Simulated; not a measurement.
# GaAg2: what a guessed cell relaxes into, part 2 of 2

The task: take a trial cell of GaAg2 to zero force and stress, then test the end with a random kick.

DFT PBE, scalar-relativistic, plane waves, PAW. Earlier steps stand in the parts before.

## Step 4: Final relaxation

The end of the coarse run is made exact in the group found at a tolerance of 0.06 Å and reduced to its primitive cell.

input.yaml

```yaml
crystal:
  lattice:
    - [0.0, 5.8074224361, 5.8074224361]
    - [5.8074224361, 0.0, 5.8074224361]
    - [5.8074224361, 5.8074224361, 0.0]
  atoms:
    - { symbol: Ga, position: [0.25, 0.25, 0.25] }
    - { symbol: Ga, position: [0.0, 0.0, 0.0] }
    - { symbol: Ag, position: [0.125, 0.125, 0.125] }
    - { symbol: Ag, position: [0.125, 0.125, 0.625] }
    - { symbol: Ag, position: [0.125, 0.625, 0.125] }
    - { symbol: Ag, position: [0.625, 0.125, 0.125] }
basis:
  ecutwfc: 420
kpoints:
  mp_grid: { grid: [6, 6, 6] }
hamiltonian:
  xc: pbe
scf:
  occupations: { method: gaussian, width: 0.1 }
output:
  forces: true
  stress: true
  eigenvalues: true
  write_density: true
  write_potential: true
  elf: true
  volumetric_format: npy
relax:
  adjacent_minimum: "off"
  f_tol: 0.01
  max_steps: 80
  cell: { stress_tol: 0.05 }
```

The run is started by

```sh
$ dft run input.yaml --threads 1 --pin off --max-ram 2560MiB --backend cpu --events-out ev --progress --plain --runs-dir out
```

Output, cut to the lines that bear on the results:

```text
Warning: RAYON_NUM_THREADS=1 ignored (pool sized by the plan → 1); use --threads N
[...]
Pseudopotentials: kind: paw
Pseudopotential: Ga, paw, valence charge 13, recommended cutoff 420 eV (normal), Ga.paw
Pseudopotential: Ag, paw, valence charge 19, recommended cutoff 420 eV (normal), Ag.paw
Functional definition: PBE
[...]
Crystal: 6 atoms, lattice volume = 391.724 Å³
Basis set: ecut = 420 eV, 7727 PW (Γ), exchange–correlation on 120×120×120 points (8 copies of the dense FFT grid, shifted against one another)
Bands: 62, of which v1, the nominal top of the filled ones, is band 51 counted from 1 (50 counted from 0)
Symmetry: 48 space group operations
Space group: Fd-3m (ITA 227), of the structure as read, at distance tolerance 7.3e-5 Å
k-points: 16 of 216
[...]
SCF iter   1: F=—  HF=-37922.779504 eV  |F-HF|=—  |Δ(HF+E_count)|=         —  Δρ=4.51e-3  dr2=1.51e-1  ethr=1.77e-3  ⟨swp⟩=5.9  Hψ=3755  notcnv=0  defer=12
[...]
WARN: The output density's exchange-correlation potential varies sharply where the density is thin. Do not read a vacuum level from v_tot or v_xc, or from such a field of the output density. On a cell that repeats whose density bears no net charge and no dipole along the vacuum's axis use [...]
  atom   6  Ag    -0.00000000     0.00000000     0.00000000
[...]
--- Stress (GPa, compression-positive) ---
        0.002524      -0.000000      -0.000000
       -0.000000       0.002524      -0.000000
       -0.000000       0.000000       0.002524
  P = ⅓ Tr σ = 0.0025 GPa (0.025 kbar)
--- Band table (eV; the first three rows and the last of 16) ---
[...]
--- Relaxed structure (3 steps of the walk, 3 accepted, 1 SCFs on fresh bases) ---
  F+E_penalty+E_count = -37922.74206306 eV   max|allowed force component| = 1.912e-16 eV/Å   (the final SCF, on the basis selected at the relaxed cell)
  cell:  # Å, volume = 400.3962 Å³
    - [-5.4775249353627595e-34, 5.849965908280767, 5.849965908280767]
    - [5.849965908280767, 2.547686016447795e-34, 5.849965908280767]
    - [5.849965908280767, 5.849965908280767, 1.1464587074015077e-34]
  atoms:
    - { symbol: Ga, position: [0.25, 0.25, 0.25] }
    - { symbol: Ga, position: [-2.957919966909155e-36, 2.028586133996793e-34, 5.624366068465935e-35] }
    - { symbol: Ag, position: [0.125, 0.125, 0.125] }
    - { symbol: Ag, position: [0.125, 0.125, 0.6250000000000001] }
    - { symbol: Ag, position: [0.125, 0.6250000000000001, 0.12499999999999994] }
    - { symbol: Ag, position: [0.6250000000000001, 0.125, 0.12499999999999994] }
```

Run time: 2.9 min. Hardware: 1 thread of Arm Neoverse N1, shared host; peak memory 0.76 GiB.

Relaxation path:

| step | energy from step 1 (eV/cell) | largest force component (eV/Å) | pressure (GPa) | volume (Å³) |
| --- | --- | --- | --- | --- |
| 1 | 0.0000 | 0.0000 | 0.23 | 391.72 |
| 2 | -0.0042 | 0.0000 | 0.11 | 396.26 |
| 3 | -0.0052 | 0.0000 | 0.00 | 400.40 |
| 4 | -0.0062 | 0.0000 | 0.00 | 400.40 |

Step 1 is the start. Step 4 repeats the geometry before it on a plane-wave basis chosen anew for that cell, so its energy need not be comparable with the rows above.

Lengths and angles in the start's conventional setting:

|  | before | after | change |
| --- | --- | --- | --- |
| a (Å) | 11.615 | 11.700 | +0.7 % |
| b (Å) | 11.615 | 11.700 | +0.7 % |
| c (Å) | 11.615 | 11.700 | +0.7 % |
| volume (Å³/atom) | 65.29 | 66.73 | +2.2 % |
| shortest distance (Å) | 2.515 | 2.533 | +0.7 % |
| space group (0.01 Å) | Fd-3m | Fd-3m | same |

The run keeps the 48 symmetry operations of the start, so it could not have lowered the symmetry.

Axes a, b and c in the maps are those of this run's conventional cell (a, b, c = 11.700, 11.700, 11.700 Å).

Density in a lattice plane of the grid's cell (edges 11.70 and 11.70 Å, at 0.125 of the third edge), which holds Ag.

Ten even steps from '0' (0.00 e/Å³) to '9' (14.54 e/Å³):
```
000000000000000000000000
000000000000000000004940
000000000000000000004940
000000000000000000000000
000000000000000000000000
000000000000000000000000
000000000000004940000000
000000000000004940000000
000000000000000000000000
000000000000000000000000
000000000000000000000000
000000004940000000000000
000000004940000000000000
000000000000000000000000
000000000000000000000000
000000000000000000000000
004940000000000000000000
004940000000000000000000
000000000000000000000000
000000000000000000000000
```
Columns run along the first of these edges and rows up along the second, over one cell in 24 and 20 even steps from the bottom left corner. Atoms in the plane (fractional): Ag at (0.12, 0.12), Ag at (0.62, 0.63), Ag at (0.38, 0.38), Ag at (0.88, 0.88).

ELF in the same plane.

Ten even steps from '0' (0.00) to '9' (0.73):
```
332110000000000001234433
321000000000000001247973
210000000000000012337974
210000000000001123333443
100000000000122234443222
000000000001234433332110
000000000001247973321000
000000000012337974210000
000000001123333443210000
000000122234443222100000
000001234433332110000000
000001247973321000000000
000012337974210000000000
001123333443210000000000
122234443222100000000000
234433332110000000000001
247973321000000000000001
337974210000000000000012
333443210000000000001123
443222100000000000122234
```
Columns run along the first of these edges and rows up along the second, over one cell in 24 and 20 even steps from the bottom left corner. Atoms in the plane (fractional): Ag at (0.12, 0.12), Ag at (0.62, 0.63), Ag at (0.38, 0.38), Ag at (0.88, 0.88).

Both are smooth fields of the valence electrons: close to the nuclei they are not physical.

## Step 5: Reference for the kick test

input.yaml

```yaml
crystal:
  lattice:
    - [0.0, -5.8499659083, -5.8499659083]
    - [-5.8499659083, 0.0, -5.8499659083]
    - [5.8499659083, 5.8499659083, -11.6999318166]
  atoms:
    - { symbol: Ga, position: [0.625, 0.625, 0.125] }
    - { symbol: Ga, position: [0.125, 0.125, 0.625] }
    - { symbol: Ga, position: [1.0, 1.0, 0.0] }
    - { symbol: Ga, position: [0.5, 0.5, 0.5] }
    - { symbol: Ag, position: [0.8125, 0.8125, 0.0625] }
    - { symbol: Ag, position: [0.3125, 0.3125, 0.5625] }
    - { symbol: Ag, position: [0.5625, 0.5625, 0.3125] }
    - { symbol: Ag, position: [0.0625, 0.0625, 0.8125] }
    - { symbol: Ag, position: [0.8125, 0.3125, 0.0625] }
    - { symbol: Ag, position: [0.3125, 0.8125, 0.5625] }
    - { symbol: Ag, position: [0.3125, 0.8125, 0.0625] }
    - { symbol: Ag, position: [0.8125, 0.3125, 0.5625] }
basis:
  ecutwfc: 420
kpoints:
  mp_grid: { grid: [4, 4, 4] }
hamiltonian:
  xc: pbe
scf:
  occupations: { method: gaussian, width: 0.2 }
  lower_state_search: "off"
output:
  forces: true
  stress: true
  eigenvalues: true
```

The run is started by

```sh
$ dft run input.yaml --threads 1 --pin off --max-ram 2560MiB --backend cpu --events-out ev --progress --plain --runs-dir out
```

Output:

```text
Warning: RAYON_NUM_THREADS=1 ignored (pool sized by the plan → 1); use --threads N
[... 9 set-up lines as earlier in the session ...]
Crystal: 12 atoms, lattice volume = 800.792 Å³
Basis set: ecut = 420 eV, 15585 PW (Γ), exchange–correlation on 120×120×192 points (8 copies of the dense FFT grid, shifted against one another)
Bands: 123, of which v1, the nominal top of the filled ones, is band 102 counted from 1 (101 counted from 0)
Symmetry: 24 space group operations
Space group: Fd-3m (ITA 227), of the structure as read, at distance tolerance 9.3e-5 Å
k-points: 13 of 64
[... 8 set-up lines as earlier in the session ...]
SCF iter   1: F=—  HF=-75845.593923 eV  |F-HF|=—  |Δ(HF+E_count)|=         —  Δρ=4.41e-3  dr2=2.97e-1  ethr=1.77e-3  ⟨swp⟩=5.8  Hψ=6019  notcnv=0
preconditioner: auto → LDOS  [metal: Δε(μ)=0.063 eV  Ē_g=10.080 eV  σ=0.200 eV  W_gap=0.17  n_scr=134 (ndim 8)  ℏωp=15.5 eV  f_vac=0.542  D(μ)=3.58/eV (n_scr^D=8)  β→1.0]
SCF iter   2: F=—  HF=-75845.572299 eV  |F-HF|=—  |Δ(HF+E_count)|=   2.16e-2  Δρ=5.64e-3  dr2=2.43e-1  ethr=1.46e-4  ⟨swp⟩=3.0  Hψ=3914  notcnv=0  defer=82
SCF iter   3: F=—  HF=-75845.516611 eV  |F-HF|=—  |Δ(HF+E_count)|=   5.57e-2  Δρ=1.83e-3  dr2=2.74e-2  ethr=1.19e-4  ⟨swp⟩=2.0  Hψ=2666  notcnv=0  defer=82
SCF iter   4: F=—  HF=-75845.509625 eV  |F-HF|=—  |Δ(HF+E_count)|=   6.99e-3  Δρ=3.64e-4  dr2=1.21e-3  ethr=1.34e-5  ⟨swp⟩=2.0  Hψ=2366  notcnv=0  defer=12
SCF iter   5: F=—  HF=-75845.509384 eV  |F-HF|=—  |Δ(HF+E_count)|=   2.41e-4  Δρ=8.95e-5  dr2=3.87e-5  ethr=5.92e-7  ⟨swp⟩=2.0  Hψ=2354  notcnv=0  defer=12
SCF iter   6: F=—  HF=-75845.509866 eV  |F-HF|=—  |Δ(HF+E_count)|=   4.82e-4  Δρ=9.33e-6  dr2=2.56e-7  ethr=1.89e-8  ⟨swp⟩=2.0  Hψ=2356  notcnv=0  defer=12
```

It took 1.8 min on 1 thread of Arm Neoverse N1, shared host.

Time ran out before the run ended; nothing from it is used below.

The cell holds 12 atoms, 2 times the relaxed one.

## Step 6: Outcome

What follows sums up all 2 parts. Changes of volume or cell count from the first structure of part 1.

| quantity | value |
| --- | --- |
| symmetry at the end (tolerance 0.05 Å) | space group Fd-3m (No. 227) |
| conventional cell | a = 11.700 Å, b = 11.700 Å, c = 11.700 Å, α = 90.00°, β = 90.00°, γ = 90.00° |
| volume | 66.73 Å³/atom |
| energy over the elements | +0.92 eV/atom |
| gap on the mesh | none (metal) |

**Reading.** The space group Fd-3m (No. 227) is kept, and the volume per atom grows by 442.9 % from the first guess. With a positive formation energy it can't be a ground state. No finished test with a distortion of lower symmetry is shown, so the end may be a saddle point.
